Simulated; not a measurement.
**C2H5NSi (SMILES C[SiH2]C#N) at RPA@PBE0/cc-pVDZ**

What is the vertical ionisation energy of C2H5NSi at RPA@PBE0/cc-pVDZ? 

The calculation is run with an electronic-structure code.

59 further runs of the same task are left out: 1 that didn't finish, 58 set aside as unsound or not needed.

## 1. The structure to begin with

C2H5NSi has 9 atoms, charge 0, and is taken as a singlet. As SMILES, `C[SiH2]C#N`. The coordinates come from a PBE0-D4/def2-TZVP relaxation.

Bond lengths: C1–Si2 1.859 Å, Si2–C3 1.855 Å, C3–N4 1.152 Å, C1–H5 1.092 Å, C1–H6 1.092 Å, C1–H7 1.092 Å, Si2–H8 1.482 Å, Si2–H9 1.482 Å. Some angles: C1–Si2–C3 108.8°, Si2–C3–N4 178.8°, C1–Si2–H8 112.7°, C1–Si2–H9 112.7°, C3–Si2–H8 106.1°, C3–Si2–H9 106.1°, Si2–C1–H5 110.7°, Si2–C1–H6 110.7°, Si2–C1–H7 110.1°, H8–Si2–H9 110.0°.

## 2. A single-point energy at RPA@PBE0/cc-pVDZ

Contents of run.yaml:

```yaml
crystal:
  periodic: [false, false, false]
  atoms:
    - symbol: C
      position_ang: [-0.672000, 0.931100, -0.497500]
    - symbol: Si
      position_ang: [-0.146800, -0.554600, 0.488300]
    - symbol: C
      position_ang: [1.638300, -0.910100, 0.129800]
    - symbol: "N"
      position_ang: [2.747300, -1.112400, -0.107600]
    - symbol: H
      position_ang: [-0.554100, 0.746100, -1.566800]
    - symbol: H
      position_ang: [-0.072800, 1.803400, -0.229800]
    - symbol: H
      position_ang: [-1.721900, 1.160400, -0.300900]
    - symbol: H
      position_ang: [-0.893300, -1.779400, 0.117000]
    - symbol: H
      position_ang: [-0.236400, -0.330800, 1.950300]
basis:
  gaussian:
    orbitals: cc-pVDZ
hamiltonian:
  xc: {name: PBE0}
correlation:
  method: rpa
  frozen_orbitals: {C: 1, H: 0, "N": 1, Si: 5}
accuracy: high
```

Launch:

```bash
$ dft run run.yaml --threads 1 --pin off --max-ram 3480MiB --events-out events.jsonl --progress --plain --runs-dir runs
```

What it wrote:

```text
Warning: RAYON_NUM_THREADS=1 ignored (pool sized by the plan → 1); use --threads N
Functional definition: PBE0
  name "PBE0"
  parameter a = 0.25
  parameter kappa = 0.804
  parameter beta = 0.06672455060314922
  exchange = (1 - a)*pbe_x(kappa = kappa, mu = beta*pi^2/3) + a*exact_x
  correlation = pbe_c(beta = beta)
1991 factors; integrals over basis functions are off by at most 3.9e-9 eV
mean field evaluation 1: about -11509.4408 eV, gradient 4.9e1 eV
mean field evaluation 2: about -11509.7014 eV, gradient 4.8e1 eV
mean field evaluation 4: about -11514.1237 eV, gradient 2.3e1 eV
mean field evaluation 8: about -11515.2283 eV, gradient 8.8e-1 eV
mean field evaluation 16: about -11515.2305 eV, gradient 5.3e-5 eV
mean field -11515.23045864 eV, -423.1769140516 hartree, gradient 5.3e-8 eV, S^2 0.000000; 0 other end points of the search recorded, 0 dependent functions left out
8 core orbitals not correlated: weight in the atoms' cores, before any rotation towards them, 1.000 or more for the frozen orbitals, at most 0.000 for the correlated occupied ones
reference -11483.98487203 eV, -422.0286599226 hartree; 11, 11 occupied and 66, 66 virtual orbitals, 1991 factors
Total energy: -11505.02098642 eV, -422.8017228675 hartree
```

It took 3.9 s on 1 thread of AMD EPYC 9R45 (Zen 5), shared host; peak memory 0.3 GiB.

## 3. The doublet cation

Contents of run.yaml:

```yaml
crystal:
  periodic: [false, false, false]
  atoms:
    - {symbol: C, position_ang: [-0.672000, 0.931100, -0.497500]}
    - {symbol: Si, position_ang: [-0.146800, -0.554600, 0.488300]}
    - {symbol: C, position_ang: [1.638300, -0.910100, 0.129800]}
    - {symbol: "N", position_ang: [2.747300, -1.112400, -0.107600]}
    - {symbol: H, position_ang: [-0.554100, 0.746100, -1.566800]}
    - {symbol: H, position_ang: [-0.072800, 1.803400, -0.229800]}
    - {symbol: H, position_ang: [-1.721900, 1.160400, -0.300900]}
    - {symbol: H, position_ang: [-0.893300, -1.779400, 0.117000]}
    - {symbol: H, position_ang: [-0.236400, -0.330800, 1.950300]}
basis:
  gaussian:
    orbitals: cc-pVDZ
total_charge: 1
magnetization:
  spin_polarized: true
  initial_magnetization: 1
hamiltonian:
  xc: {name: PBE0}
correlation:
  method: rpa
  frozen_orbitals: {C: 1, H: 0, "N": 1, Si: 5}
accuracy: high
```

Launch:

```bash
$ dft run run.yaml --threads 1 --pin off --max-ram 3480MiB --events-out events.jsonl --progress --plain --runs-dir runs
```

What it wrote (excerpt; [...] marks lines left out):

```text
Warning: RAYON_NUM_THREADS=1 ignored (pool sized by the plan → 1); use --threads N
[... 2 set-up lines as earlier in the session ...]
[...]
1991 factors; integrals over basis functions are off by at most 3.9e-9 eV
[...]
mean field -11503.68653317 eV, -422.7526826150 hartree, gradient 2.1e-8 eV, S^2 0.762308; 9 other end points of the search recorded, 0 dependent functions left out
8 core orbitals not correlated: weight in the atoms' cores, before any rotation towards them, 1.000 or more for the frozen orbitals, at most 0.000 for the correlated occupied ones
reference -11472.42420461 eV, -421.6038132308 hartree; 11, 10 occupied and 66, 67 virtual orbitals, 1991 factors
Total energy: -11493.37365327 eV, -422.3736912693 hartree
```

It took 19 s on 1 thread of AMD EPYC 9R45 (Zen 5), shared host; peak memory 0.53 GiB.

## 4. What came out

Level: RPA@PBE0/cc-pVDZ, 8 core orbitals frozen.

| quantity | value |
| --- | --- |
| singlet C2H5NSi: total energy | -422.80172 Eh |
| singlet C2H5NSi: RPA correlation energy (valence) | -773.1 mEh |
| doublet cation: total energy | -422.37369 Eh |
| doublet cation: RPA correlation energy (valence) | -769.9 mEh |
| doublet cation: ⟨S²⟩ of the reference determinant | 0.762 |
| vertical ionisation energy (to the doublet cation) | 11.647 eV |

What this shows: Removing an electron at fixed nuclei costs 11.65 eV (269 kcal/mol).
